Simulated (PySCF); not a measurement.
**[Ra(NH3)6]2+: other spin states and a change of charge**

Aim: at the relaxed geometry of [Ra(NH3)6]2+, try other spin states and a change of charge. The species was built from a template and needn't be a known compound.

Program: PySCF 2.14.0. Level of theory: r2SCAN, Ra CRENBL with ECP78, N def2-SVP, H def2-SVP; scalar-relativistic core potentials, no spin–orbit coupling. These are calculated values, not measurements.

3 further runs of the same task are left out: 2 for a known fault of the program, 1 that didn't finish.

## (1) The starting structure

25 atoms, charge 2, spin multiplicity 1.

Bond lengths: Ra1–N2 3.050 Å, Ra1–N6 3.050 Å, Ra1–N10 3.050 Å, Ra1–N14 3.050 Å, Ra1–N18 3.050 Å, Ra1–N22 3.050 Å, N2–H3 1.026 Å, N2–H4 1.026 Å, N2–H5 1.026 Å, N6–H7 1.026 Å, N6–H8 1.026 Å, N6–H9 1.026 Å, N10–H11 1.026 Å, N10–H12 1.026 Å, N10–H13 1.026 Å, N14–H15 1.026 Å, N14–H16 1.026 Å, N14–H17 1.026 Å and more. Angles: N2–Ra1–N6 180.0°, N2–Ra1–N10 89.9°, N2–Ra1–N14 89.8°, N2–Ra1–N18 90.1°, N2–Ra1–N22 90.2°, N6–Ra1–N10 90.1°, N6–Ra1–N14 90.2°, N6–Ra1–N18 89.9°, N6–Ra1–N22 89.8°, N10–Ra1–N14 90.0°, N10–Ra1–N18 180.0°, N10–Ra1–N22 90.0°, N14–Ra1–N18 90.0°, N14–Ra1–N22 180.0°, N18–Ra1–N22 90.0°, Ra1–N2–H3 115.1°, Ra1–N2–H4 115.1°, Ra1–N2–H5 115.0° and more.

Coordinates:

```
Ra    0.0000    0.0000    0.0000
N     0.0031    0.0049    3.0498
H     0.8079    0.4704    3.4828
H    -0.8011    0.4694    3.4850
H     0.0043   -0.9235    3.4855
N    -0.0031   -0.0049   -3.0498
H     0.8011   -0.4694   -3.4850
H    -0.8079   -0.4704   -3.4828
H    -0.0043    0.9235   -3.4855
N     3.0496   -0.0011    0.0011
H     3.4840   -0.4649    0.8062
H     3.4864   -0.4641   -0.8030
H     3.4819    0.9289    0.0018
N     0.0012    3.0496    0.0037
H     0.4563    3.4822    0.8146
H     0.4728    3.4880   -0.7945
H    -0.9288    3.4819   -0.0040
N    -3.0496    0.0011   -0.0011
H    -3.4864    0.4641    0.8030
H    -3.4840    0.4649   -0.8062
H    -3.4819   -0.9289   -0.0018
N    -0.0012   -3.0496   -0.0037
H    -0.4728   -3.4880    0.7945
H    -0.4563   -3.4822   -0.8146
H     0.9288   -3.4819    0.0040
```

Formal oxidation states: Ra +2. An earlier session relaxed this geometry at r2SCAN, Ra CRENBL with ECP78, N def2-SVP, H def2-SVP (singlet, point group Ci).

Its energy there is -362.700402 Eh.

## (2) Multiplicity 3 at the relaxed geometry

run.py (the lines that set the calculation)

```python
mol = gto.M(atom='''
Ra     0.00000     0.00000     0.00000
N      0.00308     0.00494     3.04983
H      0.80793     0.47039     3.48276
H     -0.80108     0.46943     3.48501
H      0.00428    -0.92351     3.48551
N     -0.00308    -0.00494    -3.04983
H      0.80108    -0.46943    -3.48501
H     -0.80793    -0.47039    -3.48276
H     -0.00428     0.92351    -3.48551
N      3.04957    -0.00113     0.00113
H      3.48397    -0.46490     0.80618
H      3.48636    -0.46410    -0.80302
H      3.48186     0.92892     0.00177
N      0.00117     3.04957     0.00375
H      0.45629     3.48224     0.81464
H      0.47277     3.48803    -0.79448
H     -0.92884     3.48188    -0.00401
N     -3.04957     0.00113    -0.00113
H     -3.48636     0.46410     0.80302
H     -3.48397     0.46490    -0.80618
H     -3.48186    -0.92892    -0.00177
N     -0.00117    -3.04957    -0.00375
H     -0.47277    -3.48803     0.79448
H     -0.45629    -3.48224    -0.81464
H      0.92884    -3.48188     0.00401''',
    basis={'Ra': 'CRENBL', 'N': 'def2-SVP', 'H': 'def2-SVP'},
    ecp={'Ra': 'CRENBL'},
    charge=2, spin=2)
mf = dft.UKS(mol, xc='R2SCAN')
mf.grids.atom_grid = (50, 194)
mf = mf.density_fit()  # fitting sets: Ra AutoAux, N def2-universal-JKFIT, H def2-universal-JKFIT
mf.conv_tol = 1e-08; mf.max_cycle = 55
mf.kernel(dm0)  # dm0: free metal ions and neutral atoms
```

On the command line:

```sh
$ OMP_NUM_THREADS=4 python run.py
```

Standard output:

```text
init E= -361.300288324416
cycle= 1 E= -361.99026170769  delta_E= -0.69  |g|= 0.824  |ddm|= 8.43
cycle= 2 E= -361.781906300738  delta_E= 0.208  |g|=  1.1  |ddm|= 7.99
cycle= 3 E= -362.325785224442  delta_E= -0.544  |g|= 0.441  |ddm|= 5.38
cycle= 4 E= -362.351503903712  delta_E= -0.0257  |g|= 0.362  |ddm|= 1.45
cycle= 5 E= -362.369344892977  delta_E= -0.0178  |g|= 0.316  |ddm|= 1.09
cycle= 6 E= -362.388432596025  delta_E= -0.0191  |g|= 0.253  |ddm|=  1.1
cycle= 7 E= -362.372305011694  delta_E= 0.0161  |g|= 0.297  |ddm|= 1.13
cycle= 8 E= -362.388814730548  delta_E= -0.0165  |g|= 0.251  |ddm|= 0.209
cycle= 9 E= -362.365907268475  delta_E= 0.0229  |g|= 0.313  |ddm|= 1.14
cycle= 10 E= -362.367350458612  delta_E= -0.00144  |g|= 0.309  |ddm|= 0.0893
cycle= 11 E= -362.372645001408  delta_E= -0.00529  |g|= 0.295  |ddm|= 1.03
cycle= 12 E= -362.372983926093  delta_E= -0.000339  |g|= 0.294  |ddm|= 0.0114
cycle= 13 E= -362.373534187739  delta_E= -0.00055  |g|= 0.293  |ddm|= 0.0213
cycle= 14 E= -362.373402768474  delta_E= 0.000131  |g|= 0.293  |ddm|= 0.0156
cycle= 15 E= -362.367250263658  delta_E= 0.00615  |g|= 0.308  |ddm|= 1.02
cycle= 16 E= -362.3671455409  delta_E= 0.000105  |g|= 0.308  |ddm|= 0.0564
cycle= 17 E= -362.366387165454  delta_E= 0.000758  |g|= 0.31  |ddm|= 0.0315
cycle= 18 E= -362.390019391566  delta_E= -0.0236  |g|= 0.248  |ddm|= 1.12
cycle= 19 E= -362.337888033907  delta_E= 0.0521  |g|= 0.374  |ddm|= 1.46
cycle= 20 E= -362.364960509955  delta_E= -0.0271  |g|= 0.313  |ddm|= 1.07
cycle= 21 E= -362.363583079975  delta_E= 0.00138  |g|= 0.317  |ddm|= 1.02
...
cycle= 35 E= -362.452168321488  delta_E= -3e-05  |g|= 0.00685  |ddm|= 0.0105
cycle= 36 E= -362.452151098688  delta_E= 1.72e-05  |g|= 0.00937  |ddm|= 0.0142
cycle= 37 E= -362.452112181846  delta_E= 3.89e-05  |g|= 0.0122  |ddm|= 0.0142
cycle= 38 E= -362.45212409913  delta_E= -1.19e-05  |g|= 0.0112  |ddm|= 0.00704
cycle= 39 E= -362.452145963967  delta_E= -2.19e-05  |g|= 0.00971  |ddm|= 0.00612
cycle= 40 E= -362.452169963724  delta_E= -2.4e-05  |g|= 0.00809  |ddm|= 0.00556
cycle= 41 E= -362.45221871859  delta_E= -4.88e-05  |g|= 0.00429  |ddm|= 0.0183
cycle= 42 E= -362.452236890476  delta_E= -1.82e-05  |g|= 0.00255  |ddm|= 0.0111
cycle= 43 E= -362.4522423772  delta_E= -5.49e-06  |g|= 0.00254  |ddm|= 0.00974
cycle= 44 E= -362.452246132943  delta_E= -3.76e-06  |g|= 0.00175  |ddm|= 0.0065
cycle= 45 E= -362.452249208052  delta_E= -3.08e-06  |g|= 0.000823  |ddm|= 0.00596
cycle= 46 E= -362.452249688305  delta_E= -4.8e-07  |g|= 0.0012  |ddm|= 0.00621
cycle= 47 E= -362.452249908527  delta_E= -2.2e-07  |g|= 0.00128  |ddm|= 0.00397
cycle= 48 E= -362.452250587613  delta_E= -6.79e-07  |g|= 0.000944  |ddm|= 0.00208
cycle= 49 E= -362.452251046673  delta_E= -4.59e-07  |g|= 0.000777  |ddm|= 0.00176
cycle= 50 E= -362.452251310939  delta_E= -2.64e-07  |g|= 0.000675  |ddm|= 0.00189
cycle= 51 E= -362.452251451454  delta_E= -1.41e-07  |g|= 0.000652  |ddm|= 0.00159
cycle= 52 E= -362.452251770328  delta_E= -3.19e-07  |g|= 0.00038  |ddm|= 0.00149
cycle= 53 E= -362.452251928228  delta_E= -1.58e-07  |g|= 0.000321  |ddm|= 0.00126
cycle= 54 E= -362.452251935264  delta_E= -7.04e-09  |g|= 0.000448  |ddm|= 0.000988
cycle= 55 E= -362.452252011602  delta_E= -7.63e-08  |g|= 0.000329  |ddm|= 0.000928
SCF not converged.
```

Wall time 5.4 min (4 threads of Arm Neoverse V1, shared host).

The SCF didn't converge.

## (3) One electron removed, multiplicity 2

Edit run.py (the lines that set the calculation) of step 2 so:

```diff
@@ -28,3 +28,3 @@
     ecp={'Ra': 'CRENBL'},
-    charge=2, spin=2)
+    charge=3, spin=1)
 mf = dft.UKS(mol, xc='R2SCAN')
@@ -33,2 +33,2 @@
 mf.conv_tol = 1e-08; mf.max_cycle = 55
-mf.kernel(dm0)  # dm0: free metal ions and neutral atoms
+mf.kernel(dm0)  # dm0: the density of the relaxed state
```

On the command line:

```sh
$ OMP_NUM_THREADS=4 python run.py
```

Standard output:

```text
init E= -362.702780851955
cycle= 1 E= -362.069045356926  delta_E= 0.634  |g|= 0.229  |ddm|= 0.724
cycle= 2 E= -361.903245007392  delta_E= 0.166  |g|= 0.608  |ddm|= 1.26
  HOMO = -0.681166982427  LUMO = -0.668162597048  gap/eV = 0.35387
cycle= 3 E= -362.024221328401  delta_E= -0.121  |g|= 0.328  |ddm|= 1.07
  HOMO = -0.681789399607  LUMO = -0.66998566902  gap/eV = 0.32120
cycle= 4 E= -362.040746389149  delta_E= -0.0165  |g|= 0.268  |ddm|= 1.01
  HOMO = -0.665970186429  LUMO = -0.653593336473  gap/eV = 0.33679
cycle= 5 E= -362.030938738725  delta_E= 0.00981  |g|=  0.3  |ddm|= 1.02
  HOMO = -0.670917114012  LUMO = -0.664504814816  gap/eV = 0.17449
cycle= 6 E= -362.046939561917  delta_E= -0.016  |g|= 0.244  |ddm|= 0.0856
  HOMO = -0.660855158913  LUMO = -0.658536677904  gap/eV = 0.06309
cycle= 7 E= -362.039271935122  delta_E= 0.00767  |g|= 0.271  |ddm|= 1.02
  HOMO = -0.660751454372  LUMO = -0.658912371282  gap/eV = 0.05004
cycle= 8 E= -362.039726730643  delta_E= -0.000455  |g|= 0.27  |ddm|= 0.00286
  HOMO = -0.663126507239  LUMO = -0.653642098952  gap/eV = 0.25808
cycle= 9 E= -362.032850245443  delta_E= 0.00688  |g|= 0.292  |ddm|= 1.03
  HOMO = -0.664177509963  LUMO = -0.65358118768  gap/eV = 0.28834
cycle= 10 E= -362.033071166241  delta_E= -0.000221  |g|= 0.291  |ddm|= 0.00902
  HOMO = -0.663216594121  LUMO = -0.653197167379  gap/eV = 0.27264
cycle= 11 E= -362.032231037449  delta_E= 0.00084  |g|= 0.294  |ddm|= 0.0107
  HOMO = -0.655881809905  LUMO = -0.648266622992  gap/eV = 0.20722
...
cycle= 45 E= -362.107333658806  delta_E= -0.00056  |g|= 0.0104  |ddm|= 0.0448
  HOMO = -0.668465820135  LUMO = -0.57038110064  gap/eV = 2.66902
cycle= 46 E= -362.107401369003  delta_E= -6.77e-05  |g|= 0.0151  |ddm|= 0.0307
  HOMO = -0.66918498306  LUMO = -0.570473043466  gap/eV = 2.68609
cycle= 47 E= -362.10743774563  delta_E= -3.64e-05  |g|= 0.016  |ddm|= 0.0217
  HOMO = -0.669252356898  LUMO = -0.570349158854  gap/eV = 2.69129
cycle= 48 E= -362.107627470182  delta_E= -0.00019  |g|= 0.00487  |ddm|= 0.0252
  HOMO = -0.669520894831  LUMO = -0.570307263962  gap/eV = 2.69974
cycle= 49 E= -362.107671148631  delta_E= -4.37e-05  |g|= 0.00199  |ddm|= 0.0147
  HOMO = -0.669908371102  LUMO = -0.570267935946  gap/eV = 2.71135
cycle= 50 E= -362.107682620406  delta_E= -1.15e-05  |g|= 0.00153  |ddm|= 0.00941
  HOMO = -0.670093231063  LUMO = -0.570260672868  gap/eV = 2.71658
cycle= 51 E= -362.107683021751  delta_E= -4.01e-07  |g|= 0.00249  |ddm|= 0.0056
  HOMO = -0.670213558489  LUMO = -0.570247936449  gap/eV = 2.72020
cycle= 52 E= -362.107683500933  delta_E= -4.79e-07  |g|= 0.00252  |ddm|= 0.00309
  HOMO = -0.670254728128  LUMO = -0.5702546117  gap/eV = 2.72114
cycle= 53 E= -362.107684371076  delta_E= -8.7e-07  |g|= 0.00234  |ddm|= 0.00145
  HOMO = -0.670215506121  LUMO = -0.570247284805  gap/eV = 2.72027
cycle= 54 E= -362.107686523376  delta_E= -2.15e-06  |g|= 0.00169  |ddm|= 0.00156
  HOMO = -0.670152549337  LUMO = -0.570269196225  gap/eV = 2.71796
cycle= 55 E= -362.107687346135  delta_E= -8.23e-07  |g|= 0.00166  |ddm|= 0.00288
SCF not converged.
```

Run time: 5.3 min. Hardware: 4 threads of Arm Neoverse V1, shared host.

The SCF didn't converge.

## (4) One electron added, multiplicity 2

Edit run.py (the lines that set the calculation) of step 3 so:

```diff
@@ -28,3 +28,3 @@
     ecp={'Ra': 'CRENBL'},
-    charge=3, spin=1)
+    charge=1, spin=1)
 mf = dft.UKS(mol, xc='R2SCAN')
```

On the command line:

```sh
$ OMP_NUM_THREADS=4 python run.py
```

Standard output:

```text
init E= -362.702644950166
  HOMO = -0.254594713506  LUMO = -0.252908227742  gap/eV = 0.04589
cycle= 1 E= -362.902228767515  delta_E= -0.2  |g|= 0.0771  |ddm|= 2.87
  HOMO = -0.147160960789  LUMO = -0.123789325123  gap/eV = 0.63597
cycle= 2 E= -362.904574071225  delta_E= -0.00235  |g|= 0.0951  |ddm|= 5.36
  HOMO = -0.154102410271  LUMO = -0.130907597045  gap/eV = 0.63116
cycle= 3 E= -362.908678252853  delta_E= -0.0041  |g|= 0.0159  |ddm|= 0.624
  HOMO = -0.156785443966  LUMO = -0.133301562014  gap/eV = 0.63903
cycle= 4 E= -362.908805035612  delta_E= -0.000127  |g|= 0.00508  |ddm|= 0.109
  HOMO = -0.157197138926  LUMO = -0.133615613576  gap/eV = 0.64169
cycle= 5 E= -362.908819312124  delta_E= -1.43e-05  |g|= 0.00056  |ddm|= 0.0607
  HOMO = -0.157191624312  LUMO = -0.133581190099  gap/eV = 0.64247
cycle= 6 E= -362.908819671388  delta_E= -3.59e-07  |g|= 0.000181  |ddm|= 0.00948
  HOMO = -0.157198026235  LUMO = -0.13358230335  gap/eV = 0.64262
cycle= 7 E= -362.908819721954  delta_E= -5.06e-08  |g|= 5.21e-05  |ddm|= 0.00249
  HOMO = -0.157195812597  LUMO = -0.133579529451  gap/eV = 0.64263
cycle= 8 E= -362.908819724887  delta_E= -2.93e-09  |g|= 2.54e-05  |ddm|= 0.000463
  HOMO = -0.157195755562  LUMO = -0.133579456909  gap/eV = 0.64263
Extra cycle  E= -362.908819724473  delta_E= 4.15e-10  |g|= 4.05e-05  |ddm|= 0.000109
converged SCF energy = -362.908819724473  <S^2> = 0.75044374  2S+1 = 2.0004437
```

It took 25 s on 4 threads of Arm Neoverse V1, shared host.

It gives: E = -362.908820 Eh (-5.671 eV from the relaxed state), HOMO -4.28 eV, LUMO -3.63 eV (over both spins), ⟨S²⟩ = 0.750, Mulliken charge on Ra1 +0.34 e. 

## (5) Results

| state | energy from the relaxed state (eV) | ⟨S²⟩ | time |
| --- | --- | --- | --- |
| charge +2, singlet, vacuum (relaxed) | 0 | 0.00 |  |
| charge +1, doublet, vacuum | -5.67 | 0.75 | 25 s |

An electron taken off or put on is at rest in vacuum. 

Adding an electron vertically releases 5.67 eV (doublet). The bases are small and lack diffuse functions. Spin–orbit coupling is left out.
